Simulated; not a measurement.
# SiC3: a trial structure relaxed, part 3 of 4

Where does this trial cell of SiC3 go when cell and atoms are let free?

DFT PBE, scalar-relativistic, plane waves, PAW.

### Step 6. Relaxation on the finer mesh

The end of the coarse run is made exact in the group found at a tolerance of 0.06 Å and reduced to its primitive cell.

Input file input.yaml:

```yaml
crystal:
  lattice:
    - [1.3566866343, 0.7832833935, 4.5886531545]
    - [-1.3566866343, 0.7832833935, 4.5886531545]
    - [0.0, -1.5665667871, 4.5886531545]
  atoms:
    - { symbol: Si, position: [0.0, 0.0, 0.0] }
    - { symbol: C, position: [0.7587597661, 0.7587597661, 0.7587597661] }
    - { symbol: C, position: [0.2412402339, 0.2412402339, 0.2412402339] }
    - { symbol: C, position: [0.5, 0.5, 0.5] }
basis:
  ecutwfc: 420
kpoints:
  mp_grid: { grid: [18, 18, 18] }
hamiltonian:
  xc: pbe
scf:
  occupations: { method: gaussian, width: 0.1 }
output:
  forces: true
  stress: true
  eigenvalues: true
  write_density: true
  write_potential: true
  elf: true
  volumetric_format: npy
relax:
  adjacent_minimum: "off"
  f_tol: 0.01
  max_steps: 80
  cell: { stress_tol: 0.05 }
```

On the command line:

```bash
dft run input.yaml --threads 1 --pin off --max-ram 2560MiB --backend cpu --events-out ev --progress --plain --runs-dir out
```

Output:

```text
Warning: RAYON_NUM_THREADS=1 ignored (pool sized by the plan → 1); use --threads N
basis.fft_grid_basis auto: the FFT boxes are laid along the combinations [[1, -1, 0], [0, 1, 0], [0, -1, 1]] of the cell's own vectors, 2.713, 4.849 and 2.713 Å long. The dense box has 20×36×20 points. Along the cell's own vectors, as sized, it would have 36×36×36, 3.24 times as many. Of the 12 symmetry operations that the crystal satisfies within crystal.symmetry.tolerance (time reversal apart; of a slab, those that keep its plane) the dense box along the cell's own vectors carries 12, and the one as laid loses 8 of those. basis.fft_grid_basis: typed keeps the cell's own vectors: state it where this run's energies or levels are differenced outside the engine with another run's, or held beside a run that keeps those vectors. Those combinations have planes normal to reciprocal vector 3, as the cell's own vectors have. Each planar average written beside output.write_density, output.write_potential has a row for each plane of the box: 20. The volumetric files lie along those combinations, not along the cell's own vectors: a cube or XSF file states them, and fields.json those of NumPy files.
Engine: dft, x86_64-unknown-linux-gnu
Pseudopotentials: kind: paw
Pseudopotential: Si, paw, valence charge 4, recommended cutoff 420 eV (normal), Si.paw
Pseudopotential: C, paw, valence charge 4, recommended cutoff 420 eV (normal), C.paw
Functional definition: PBE
  parameter kappa = 0.804
  parameter beta = 0.06672455060314922
  exchange = pbe_x(kappa = kappa, mu = beta*pi^2/3)
  correlation = pbe_c(beta = beta)
Crystal: 4 atoms, lattice volume = 29.257 Å³
Basis set: ecut = 420 eV, 561 PW (Γ), FFT grids on a1−a2, a2, −a2+a3, exchange–correlation on 40×72×40 points (8 copies of the dense FFT grid, shifted against one another)
Bands: 12, of which v1, the nominal top of the filled ones, is band 8 counted from 1 (7 counted from 0)
Symmetry: 12 space group operations
Space group: R-3m (ITA 166), of the structure as read, at distance tolerance 3.1e-5 Å
k-points: 580 of 5832
Non-local potential: Si, projectors of the file, l = 0: 2, l = 1: 2, l = 2: 2
Non-local potential: C, projectors of the file, l = 0: 2, l = 1: 2, l = 2: 1
PAW form: soft (Blöchl's): semilocal exchange-correlation on the pseudo side does not see the compensation charge
PAW one-centre angular grid: Si, 110 points (default); XC on 64 Gauss nodes
PAW one-centre angular grid: C, 110 points (default); XC on 64 Gauss nodes
Initial density: superposition of atomic densities (neutral atoms: chi_scale 0, normalization atom), corrected by the library's trained network
Initial wavefunctions: pseudopotential atomic-orbital guess
Functional: x = pbe(κ = 0.804, μ = 0.2195149727645171), c = pbe(β = 0.06672455060314922)
SCF iter   1: F=—  HF=-1380.542707 eV  |F-HF|=—  |Δ(HF+E_count)|=         —  Δρ=6.47e-3  dr2=1.70e-2  ethr=1.77e-3  ⟨swp⟩=5.2  Hψ=43013  notcnv=0
preconditioner: auto → none  [metal: Δε(μ)=0.005 eV  Ē_g=11.641 eV  σ=0.100 eV  W_gap=0.03  n_scr=2 (ndim 8)  ℏωp=27.5 eV  f_vac=0.000  D(μ)=1.46/eV (n_scr^D=16)  sad-step TF]
SCF iter   2: F=—  HF=-1380.541787 eV  |F-HF|=—  |Δ(HF+E_count)|=   9.20e-4  Δρ=4.43e-3  dr2=9.90e-3  ethr=1.07e-4  ⟨swp⟩=1.0  Hψ=11600  notcnv=0
SCF iter   3: F=—  HF=-1380.540196 eV  |F-HF|=—  |Δ(HF+E_count)|=   1.59e-3  Δρ=1.01e-3  dr2=7.69e-4  ethr=6.19e-5  ⟨swp⟩=2.3  Hψ=9242  notcnv=0
SCF iter   4: F=—  HF=-1380.540012 eV  |F-HF|=—  |Δ(HF+E_count)|=   1.84e-4  Δρ=2.94e-4  dr2=9.25e-6  ethr=4.81e-6  ⟨swp⟩=2.4  Hψ=10016  notcnv=0
SCF iter   5: F=—  HF=-1380.540016 eV  |F-HF|=—  |Δ(HF+E_count)|=   4.08e-6  Δρ=5.25e-5  dr2=1.26e-6  ethr=5.78e-8  ⟨swp⟩=2.4  Hψ=10910  notcnv=0
SCF iter   6: F=-1380.540016 eV  HF=-1380.540016 eV  |F-HF|=3.30e-8  |Δ(HF+E_count)|=   3.68e-8  Δρ=8.49e-6  dr2=4.37e-8  ethr=6.25e-10  ⟨swp⟩=6.8  Hψ=43573  notcnv=0
SCF 1 converged in 6 iterations: F = -1380.540016 eV  dr2 = 4.37e-8
relax step   1: F+E_penalty+E_count = -1380.54001624 eV  Δ(F+E_penalty+E_count) = +0.000e0 eV  max|allowed force component| = 6.620e-2 eV/Å  Δτ_max = 0.0000 Å  P = -0.628 GPa  Ω = 29.257 Å³  (6 SCF iters, dr2 threshold 1.00e-7 eV, accepted)
Crystal: 4 atoms, lattice volume = 29.231 Å³
Initial density: handed on by an earlier stage of this run
Initial wavefunctions: those handed on with the density
iter 1 solved again at ethr=1.27e-6 eV; its pass at ethr=3.10e-3 eV (dr2=2.03e-4 eV) is discarded
SCF iter   1: F=—  HF=-1380.540757 eV  |F-HF|=—  |Δ(HF+E_count)|=         —  Δρ=7.63e-4  dr2=2.12e-4  ethr=1.27e-6  ⟨swp⟩=2.4  Hψ=46820  notcnv=0
preconditioner: auto → none  [metal: Δε(μ)=0.005 eV  Ē_g=11.641 eV  σ=0.100 eV  W_gap=0.03  n_scr=2 (ndim 8)  ℏωp=27.5 eV  f_vac=0.000  D(μ)=1.48/eV (n_scr^D=16)]
SCF iter   2: F=—  HF=-1380.540706 eV  |F-HF|=—  |Δ(HF+E_count)|=   5.16e-5  Δρ=2.62e-4  dr2=1.84e-5  ethr=1.27e-6  ⟨swp⟩=1.8  Hψ=9415  notcnv=0
SCF iter   3: F=—  HF=-1380.540703 eV  |F-HF|=—  |Δ(HF+E_count)|=   2.77e-6  Δρ=5.32e-5  dr2=8.83e-7  ethr=1.15e-7  ⟨swp⟩=2.7  Hψ=11967  notcnv=0
iter 4 did not close the SCF: its close was put off for the readings that it lacked (scf_convergence_deferred on its scf_iter line)
SCF iter   4: F=-1380.540703 eV  HF=-1380.540703 eV  |F-HF|=2.37e-8  |Δ(HF+E_count)|=   5.36e-8  Δρ=1.96e-5  dr2=4.34e-8  ethr=5.52e-9  ⟨swp⟩=2.5  Hψ=9480  notcnv=0
iter 5 did not close the SCF: its close was put off for the readings that it lacked (scf_convergence_deferred on its scf_iter line)
SCF iter   5: F=-1380.540703 eV  HF=-1380.540703 eV  |F-HF|=1.75e-10  |Δ(HF+E_count)|=   2.77e-8  Δρ=1.57e-6  dr2=2.61e-10  ethr=2.71e-10  ⟨swp⟩=2.3  Hψ=11755  notcnv=0
SCF iter   6: F=-1380.540703 eV  HF=-1380.540703 eV  |F-HF|=1.36e-12  |Δ(HF+E_count)|=  2.30e-10  Δρ=1.20e-7  dr2=1.66e-12  ethr=1.63e-12  ⟨swp⟩=4.0  Hψ=33417  notcnv=0
SCF 2 converged in 6 iterations: F = -1380.540703 eV  dr2 = 1.66e-12
relax step   2: F+E_penalty+E_count = -1380.54070305 eV  Δ(F+E_penalty+E_count) = -6.868e-4 eV  max|allowed force component| = 9.379e-2 eV/Å  Δτ_max = 0.0005 Å  P = -0.335 GPa  Ω = 29.231 Å³  energy of the carried Pulay correction = +7.832e-5 eV  (6 SCF iters, dr2 threshold 4.00e-7 eV, accepted)
Crystal: 4 atoms, lattice volume = 29.189 Å³
iter 1 solved again at ethr=1.74e-6 eV; its pass at ethr=3.10e-3 eV (dr2=2.78e-4 eV) is discarded
SCF iter   1: F=—  HF=-1380.541253 eV  |F-HF|=—  |Δ(HF+E_count)|=         —  Δρ=7.39e-4  dr2=2.85e-4  ethr=1.74e-6  ⟨swp⟩=1.0  Hψ=42832  notcnv=0
preconditioner: auto → none  [metal: Δε(μ)=0.009 eV  Ē_g=11.651 eV  σ=0.100 eV  W_gap=0.05  n_scr=2 (ndim 8)  ℏωp=27.5 eV  f_vac=0.000  D(μ)=1.47/eV (n_scr^D=16)]
SCF iter   2: F=—  HF=-1380.541184 eV  |F-HF|=—  |Δ(HF+E_count)|=   6.89e-5  Δρ=2.46e-4  dr2=1.79e-5  ethr=1.74e-6  ⟨swp⟩=2.3  Hψ=9606  notcnv=0
SCF iter   3: F=—  HF=-1380.541181 eV  |F-HF|=—  |Δ(HF+E_count)|=   3.58e-6  Δρ=6.41e-5  dr2=1.40e-6  ethr=1.12e-7  ⟨swp⟩=2.4  Hψ=11639  notcnv=0
iter 4 did not close the SCF: its close was put off for the readings that it lacked (scf_convergence_deferred on its scf_iter line)
SCF iter   4: F=-1380.541180 eV  HF=-1380.541180 eV  |F-HF|=1.78e-8  |Δ(HF+E_count)|=   1.72e-7  Δρ=1.67e-5  dr2=2.55e-8  ethr=8.75e-9  ⟨swp⟩=2.4  Hψ=9384  notcnv=0
iter 5 did not close the SCF: its close was put off for the readings that it lacked (scf_convergence_deferred on its scf_iter line)
SCF iter   5: F=-1380.541180 eV  HF=-1380.541180 eV  |F-HF|=1.53e-10  |Δ(HF+E_count)|=   2.00e-8  Δρ=1.38e-6  dr2=1.67e-10  ethr=1.60e-10  ⟨swp⟩=2.5  Hψ=12017  notcnv=0
SCF iter   6: F=-1380.541180 eV  HF=-1380.541180 eV  |F-HF|=4.55e-13  |Δ(HF+E_count)|=  1.67e-10  Δρ=1.03e-7  dr2=1.20e-12  ethr=1.04e-12  ⟨swp⟩=4.1  Hψ=33402  notcnv=0
SCF 3 converged in 6 iterations: F = -1380.541180 eV  dr2 = 1.20e-12
relax step   3: F+E_penalty+E_count = -1380.54118044 eV  Δ(F+E_penalty+E_count) = -4.774e-4 eV  max|allowed force component| = 3.838e-2 eV/Å  Δτ_max = 0.0025 Å  P = +0.087 GPa  Ω = 29.189 Å³  energy of the carried Pulay correction = +2.025e-4 eV  (6 SCF iters, dr2 threshold 4.00e-7 eV, accepted)
Crystal: 4 atoms, lattice volume = 29.185 Å³
iter 1 solved again at ethr=3.72e-7 eV; its pass at ethr=3.10e-3 eV (dr2=5.95e-5 eV) is discarded
SCF iter   1: F=—  HF=-1380.541280 eV  |F-HF|=—  |Δ(HF+E_count)|=         —  Δρ=3.39e-4  dr2=6.24e-5  ethr=3.72e-7  ⟨swp⟩=1.0  Hψ=42834  notcnv=0
preconditioner: auto → none  [metal: Δε(μ)=0.004 eV  Ē_g=11.649 eV  σ=0.100 eV  W_gap=0.02  n_scr=2 (ndim 8)  ℏωp=27.5 eV  f_vac=0.000  D(μ)=1.47/eV (n_scr^D=16)]
SCF iter   2: F=—  HF=-1380.541258 eV  |F-HF|=—  |Δ(HF+E_count)|=   2.22e-5  Δρ=1.10e-4  dr2=3.14e-6  ethr=3.72e-7  ⟨swp⟩=2.3  Hψ=9112  notcnv=0
SCF iter   3: F=—  HF=-1380.541257 eV  |F-HF|=—  |Δ(HF+E_count)|=   5.68e-7  Δρ=3.89e-5  dr2=3.82e-7  ethr=1.96e-8  ⟨swp⟩=2.4  Hψ=11669  notcnv=0
iter 4 did not close the SCF: its close was put off for the readings that it lacked (scf_convergence_deferred on its scf_iter line)
SCF iter   4: F=-1380.541257 eV  HF=-1380.541257 eV  |F-HF|=3.86e-9  |Δ(HF+E_count)|=   2.80e-8  Δρ=7.47e-6  dr2=4.89e-9  ethr=2.39e-9  ⟨swp⟩=2.4  Hψ=9742  notcnv=0
iter 5 did not close the SCF: its close was put off for the readings that it lacked (scf_convergence_deferred on its scf_iter line)
SCF iter   5: F=-1380.541257 eV  HF=-1380.541257 eV  |F-HF|=1.02e-11  |Δ(HF+E_count)|=   4.56e-9  Δρ=5.74e-7  dr2=3.89e-11  ethr=3.06e-11  ⟨swp⟩=2.5  Hψ=11856  notcnv=0
SCF iter   6: F=-1380.541257 eV  HF=-1380.541257 eV  |F-HF|=2.27e-13  |Δ(HF+E_count)|=  1.71e-11  Δρ=4.36e-8  dr2=2.85e-13  ethr=1.00e-12  ⟨swp⟩=4.7  Hψ=30905  notcnv=0
SCF 4 converged in 6 iterations: F = -1380.541257 eV  dr2 = 2.85e-13
relax step   4: F+E_penalty+E_count = -1380.54125717 eV  Δ(F+E_penalty+E_count) = -7.673e-5 eV  max|allowed force component| = 8.443e-3 eV/Å  Δτ_max = 0.0015 Å  P = +0.163 GPa  Ω = 29.185 Å³  energy of the carried Pulay correction = +2.139e-4 eV  (6 SCF iters, accepted)
Crystal: 4 atoms, lattice volume = 29.203 Å³
iter 1 solved again at ethr=2.99e-8 eV; its pass at ethr=3.10e-3 eV (dr2=4.78e-6 eV) is discarded
SCF iter   1: F=—  HF=-1380.541232 eV  |F-HF|=—  |Δ(HF+E_count)|=         —  Δρ=1.30e-4  dr2=4.86e-6  ethr=2.99e-8  ⟨swp⟩=1.2  Hψ=43334  notcnv=0
preconditioner: auto → none  [metal: Δε(μ)=0.011 eV  Ē_g=11.642 eV  σ=0.100 eV  W_gap=0.06  n_scr=2 (ndim 8)  ℏωp=27.5 eV  f_vac=0.000  D(μ)=1.47/eV (n_scr^D=16)]
SCF iter   2: F=—  HF=-1380.541221 eV  |F-HF|=—  |Δ(HF+E_count)|=   1.06e-5  Δρ=3.91e-5  dr2=3.45e-7  ethr=2.99e-8  ⟨swp⟩=2.8  Hψ=10880  notcnv=0
iter 3 did not close the SCF: its close was put off for the readings that it lacked (scf_convergence_deferred on its scf_iter line)
SCF iter   3: F=-1380.541221 eV  HF=-1380.541221 eV  |F-HF|=7.18e-9  |Δ(HF+E_count)|=   2.56e-8  Δρ=1.57e-5  dr2=4.59e-8  ethr=2.16e-9  ⟨swp⟩=2.1  Hψ=11570  notcnv=0
iter 4 did not close the SCF: its close was put off for the readings that it lacked (scf_convergence_deferred on its scf_iter line)
SCF iter   4: F=-1380.541221 eV  HF=-1380.541221 eV  |F-HF|=5.97e-10  |Δ(HF+E_count)|=   3.31e-9  Δρ=2.71e-6  dr2=8.94e-10  ethr=2.87e-10  ⟨swp⟩=2.7  Hψ=11676  notcnv=0
iter 5 did not close the SCF: its close was put off for the readings that it lacked (scf_convergence_deferred on its scf_iter line)
SCF iter   5: F=-1380.541221 eV  HF=-1380.541221 eV  |F-HF|=9.55e-12  |Δ(HF+E_count)|=  6.83e-10  Δρ=2.79e-7  dr2=8.38e-12  ethr=5.59e-12  ⟨swp⟩=2.5  Hψ=11752  notcnv=0
SCF iter   6: F=-1380.541221 eV  HF=-1380.541221 eV  |F-HF|=6.82e-13  |Δ(HF+E_count)|=  1.05e-11  Δρ=2.20e-8  dr2=4.68e-14  ethr=1.00e-12  ⟨swp⟩=4.1  Hψ=30022  notcnv=0
SCF 5 converged in 6 iterations: F = -1380.541221 eV  dr2 = 4.68e-14
relax step   5: F+E_penalty+E_count = -1380.54122114 eV  Δ(F+E_penalty+E_count) = +3.603e-5 eV  max|allowed force component| = 9.212e-4 eV/Å  Δτ_max = 0.0005 Å  P = +0.031 GPa  Ω = 29.203 Å³  energy of the carried Pulay correction = +1.619e-4 eV  (6 SCF iters, accepted)
Initial wavefunctions: pseudopotential atomic-orbital guess (no wavefunctions were taken with the density)
iter 1 solved again at ethr=1.96e-7 eV; its pass at ethr=3.10e-3 eV (dr2=3.13e-5 eV) is discarded
SCF iter   1: F=—  HF=-1380.541076 eV  |F-HF|=—  |Δ(HF+E_count)|=         —  Δρ=1.96e-5  dr2=1.28e-8  ethr=1.96e-7  ⟨swp⟩=2.7  Hψ=60364  notcnv=0
eigensolver tolerance schedule: the retry pair's looser diagonalisation over-reported the residual by 2448.65 of it (diagonalisation noise at 0.18 of the residual, at the tolerance the schedule requests for it); recorded, not acted on — ethr = c·dr2/N_el stays at c = 1.0e-1
SCF iter   2: F=—  HF=-1380.541066 eV  |F-HF|=—  |Δ(HF+E_count)|=   9.51e-6  Δρ=9.96e-6  dr2=2.94e-9  ethr=7.98e-11  ⟨swp⟩=2.4  Hψ=12085  notcnv=0
SCF iter   3: F=—  HF=-1380.541067 eV  |F-HF|=—  |Δ(HF+E_count)|=   1.70e-8  Δρ=1.17e-6  dr2=4.21e-10  ethr=1.84e-11  ⟨swp⟩=2.0  Hψ=11536  notcnv=0
iter 4 did not close the SCF: its close was put off for the readings that it lacked (scf_convergence_deferred on its scf_iter line)
SCF iter   4: F=-1380.541067 eV  HF=-1380.541067 eV  |F-HF|=2.27e-13  |Δ(HF+E_count)|=  5.87e-11  Δρ=1.91e-7  dr2=4.66e-12  ethr=2.63e-12  ⟨swp⟩=2.3  Hψ=10343  notcnv=0
iter 5 did not close the SCF: its close was put off for the readings that it lacked (scf_convergence_deferred on its scf_iter line)
SCF iter   5: F=-1380.541067 eV  HF=-1380.541067 eV  |F-HF|=4.55e-13  |Δ(HF+E_count)|=  1.82e-12  Δρ=5.01e-8  dr2=1.75e-13  ethr=1.00e-12  ⟨swp⟩=1.0  Hψ=6960  notcnv=0
iter 6 did not close the SCF: its close was put off for the readings that it lacked (scf_convergence_deferred on its scf_iter line)
SCF iter   6: F=-1380.541067 eV  HF=-1380.541067 eV  |F-HF|=4.55e-13  |Δ(HF+E_count)|=    0.00e0  Δρ=7.03e-9  dr2=3.17e-15  ethr=1.00e-12  ⟨swp⟩=1.0  Hψ=6960  notcnv=0
iter 7 did not close the SCF: its close was put off for the readings that it lacked (scf_convergence_deferred on its scf_iter line)
SCF iter   7: F=-1380.541067 eV  HF=-1380.541067 eV  |F-HF|=2.27e-13  |Δ(HF+E_count)|=    0.00e0  Δρ=8.19e-10  dr2=1.64e-16  ethr=1.00e-12  ⟨swp⟩=1.0  Hψ=6960  notcnv=0
SCF iter   8: F=-1380.541067 eV  HF=-1380.541067 eV  |F-HF|=4.55e-13  |Δ(HF+E_count)|=    0.00e0  Δρ=1.73e-10  dr2=1.51e-18  ethr=1.00e-12  ⟨swp⟩=1.9  Hψ=18745  notcnv=0
SCF 6 converged in 8 iterations: F = -1380.541067 eV  dr2 = 1.51e-18
relax step   6: F+E_penalty+E_count = -1380.54106650 eV  Δ(F+E_penalty+E_count) = +1.546e-4 eV  max|allowed force component| = 1.215e-3 eV/Å  Δτ_max = 0.0000 Å  P = +0.018 GPa  Ω = 29.203 Å³  stress off target by 2.55e-2 GPa  SCF on the basis re-selected at this cell (its energy is not comparable with the rows above)  (8 SCF iters)
basis re-selected at this cell: Δ(F+E_penalty+E_count) = +1.546e-4 eV, ΔP = -0.012 GPa vs the last step (what re-selecting the basis moved, of the pressure what is left beyond the Pulay correction that the steps carried, after the strain that the cell walked since its last selection, with what the two solves' SCF thresholds leave and, on support functions, any second-order correction that the steps lacked; it is no measure of the basis error at this ecutwfc). This SCF's stress stands 2.55e-2 GPa from its target on what of the cell is left free (relax.cell.stress_tol is 5.00e-2 GPa) and its largest allowed force component is 1.21e-3 eV/Å (relax.f_tol is 1.00e-2 eV/Å): within both
SCF converged after 8 iterations
Free energy (F): -1380.541067 eV
Harris-Foulkes:  -1380.541067 eV  (|F-HF|=4.55e-13)
Internal energy: -1380.533694 eV  (E = F + TS)
E sigma→0 (E₀):  -1380.537380 eV
Entropy (-TS):   -0.007373 eV (-1.843 meV/atom)
Fermi energy:    13.363269 eV
--- Per-component energies (eV) ---
  E_band       = 91.679192
  E_kinetic    = 305.194897
  E_local      = -151.913713  (includes V_loc(G=0)·N_el)
  E_nonlocal   = 105.196691
  E_hartree    = 39.675977
  E_xc         = -200.397376
  E_vxc        = -227.161258  (∫ρ·V_xc dr)
  E_paw        = -807.659980  (= ΣΔE_a)
  E_vpaw       = -18.989401  (= ΣTr[D̂ρ^β])
  E_aug_tail   = 0.000023  (compensation charges beyond the density's cutoff)
  E_ewald      = -670.630212
  E_smearing   = -0.007373  (= −TS)
  E_closure    = 0.000000  (closes the sum)
  Σ components = -1380.541067   (vs F -1380.541067, Δ=0.00e0)
--- Forces (eV/Å), atoms counted from 1 ---
  atom   1  Si    -0.00000000     0.00000000    -0.00000000
  atom   2  C      0.00000000     0.00000000    -0.00121476
  atom   3  C     -0.00000000    -0.00000000     0.00121476
  atom   4  C      0.00000000     0.00000000     0.00000000
  max |Σ_I F_I| component: 3.70e-17 eV/Å
--- Stress (GPa, compression-positive) ---
        0.025482       0.000000      -0.000000
        0.000000       0.025482       0.000000
       -0.000000       0.000000       0.004266
  P = ⅓ Tr σ = 0.0184 GPa (0.184 kbar)
--- Band table (eV; the first three rows and the last of 580) ---
  k-point 0: bands = ["-6.1037", "-0.3794", "0.4244", "12.2886", "12.2886", "12.4671", "13.5308", "13.5308", "17.0085", "17.0085", "17.8984", "19.6903"]
  k-point 1: bands = ["-6.0306", "-0.3670", "0.5508", "11.7907", "12.0674", "12.3731", "13.3402", "13.5233", "16.7998", "17.1512", "18.1868", "19.8261"]
  k-point 2: bands = ["-5.8116", "-0.2976", "0.8963", "10.5881", "11.5702", "11.9189", "13.0151", "13.3949", "16.3230", "17.5412", "18.7761", "19.8488"]
  k-point 579: bands = ["-4.9480", "-4.1035", "6.4470", "7.4126", "11.9611", "11.9611", "13.9693", "13.9693", "17.2248", "17.2248", "19.1161", "19.6541"]
--- Relaxed structure (5 steps of the walk, 5 accepted, 1 SCFs on fresh bases) ---
  F+E_penalty+E_count = -1380.54106650 eV   max|allowed force component| = 1.215e-3 eV/Å   (the final SCF, on the basis selected at the relaxed cell)
  cell:  # Å, volume = 29.2025 Å³
    - [1.3582789914679523, 0.784202741342039, 4.569326012650684]
    - [-1.3582789914679523, 0.784202741342039, 4.569326012650684]
    - [-8.875712254569599e-35, -1.5684054827338676, 4.56932601264214]
  atoms:
    - { symbol: Si, position: [7.875965168909642e-21, 7.875965168909644e-21, 7.87596516834354e-21] }
    - { symbol: C, position: [0.7584001876576383, 0.7584001876576383, 0.7584001876576385] }
    - { symbol: C, position: [0.24159981234236158, 0.24159981234236158, 0.24159981234236166] }
    - { symbol: C, position: [0.5, 0.5, 0.5000000000000001] }
```

Run time: 30 s. Hardware: 1 thread of AMD EPYC 9B45 (Zen 5), shared host; peak memory 0.55 GiB.

Relaxation path:

| step | E - E(step 1) (eV/cell) | largest force component (eV/Å) | pressure (GPa) | volume (Å³) |
| --- | --- | --- | --- | --- |
| 1 | 0.0000 | 0.0662 | -0.63 | 29.26 |
| 2 | -0.0007 | 0.0938 | -0.33 | 29.23 |
| 3 | -0.0012 | 0.0384 | 0.09 | 29.19 |
| 4 | -0.0012 | 0.0084 | 0.16 | 29.18 |
| 5 | -0.0012 | 0.0009 | 0.03 | 29.20 |
| 6 | -0.0011 | 0.0012 | 0.02 | 29.20 |

Step 1 is the start. Step 6 repeats the geometry before it on a plane-wave basis chosen anew for that cell, so its energy need not be comparable with the rows above.

Lengths and angles in the start's conventional setting:

|  | before | after | change |
| --- | --- | --- | --- |
| a (Å) | 2.713 | 2.717 | +0.1 % |
| b (Å) | 2.713 | 2.717 | +0.1 % |
| c (Å) | 13.766 | 13.708 | -0.4 % |
| volume (Å³/atom) | 7.31 | 7.30 | -0.2 % |
| shortest distance (Å) | 1.873 | 1.875 | +0.1 % |
| space group (0.01 Å) | R-3m | R-3m | same |

Forces and stress were held to the start's 12 operations: a distortion of lower symmetry was not tested.

The maps below are laid out on this run's own conventional cell (a, b, c = 2.717, 2.717, 13.708 Å).

Density in a lattice plane of the grid's cell (edges 2.72 and 13.71 Å, at 0.000 of the third edge), which holds Si and C.

Ten even steps from '0' (0.05 e/Å³) to '9' (1.71 e/Å³):
```
122222
012421
012421
642224
982128
432123
012221
012421
432223
872127
432223
012421
012221
432123
982128
642224
012421
012421
122222
011111
```
Columns run along the first of these edges and rows up along the second, over one cell in 6 and 20 even steps from the bottom left corner. Atoms in the plane (fractional): Si at (0.00, 0.00), C at (0.00, 0.76), C at (1.00, 0.24), C at (0.00, 0.50).

ELF in the same plane.

Ten even steps from ' ' (0.03) to '@' (0.81):
```
--**######**
  ::**%%**::
  ..++%%++..
%%%%**++**%%
  ####::####
%%%%##==##%%
..::**##**::
  ::##@@##::
####******##
  ##++..++##
####******##
  ::##@@##::
..::**##**::
%%%%##==##%%
  ####::####
%%%%**++**%%
  ..++%%++..
  ::**%%**::
--**######**
**::==--==::
```
Columns run along the first of these edges and rows up along the second, over one cell in 6 and 20 even steps from the bottom left corner. Atoms in the plane (fractional): Si at (0.00, 0.00), C at (0.00, 0.76), C at (1.00, 0.24), C at (0.00, 0.50).

Both are smooth fields of the valence electrons: close to the nuclei they are not physical.

The highest ELF values outside the cores: 0.84 on the C–Si line, 0.7 Å from C; 0.81 on the C–C line, 0.7 Å from C.

(Continued in part 4 of 4.)
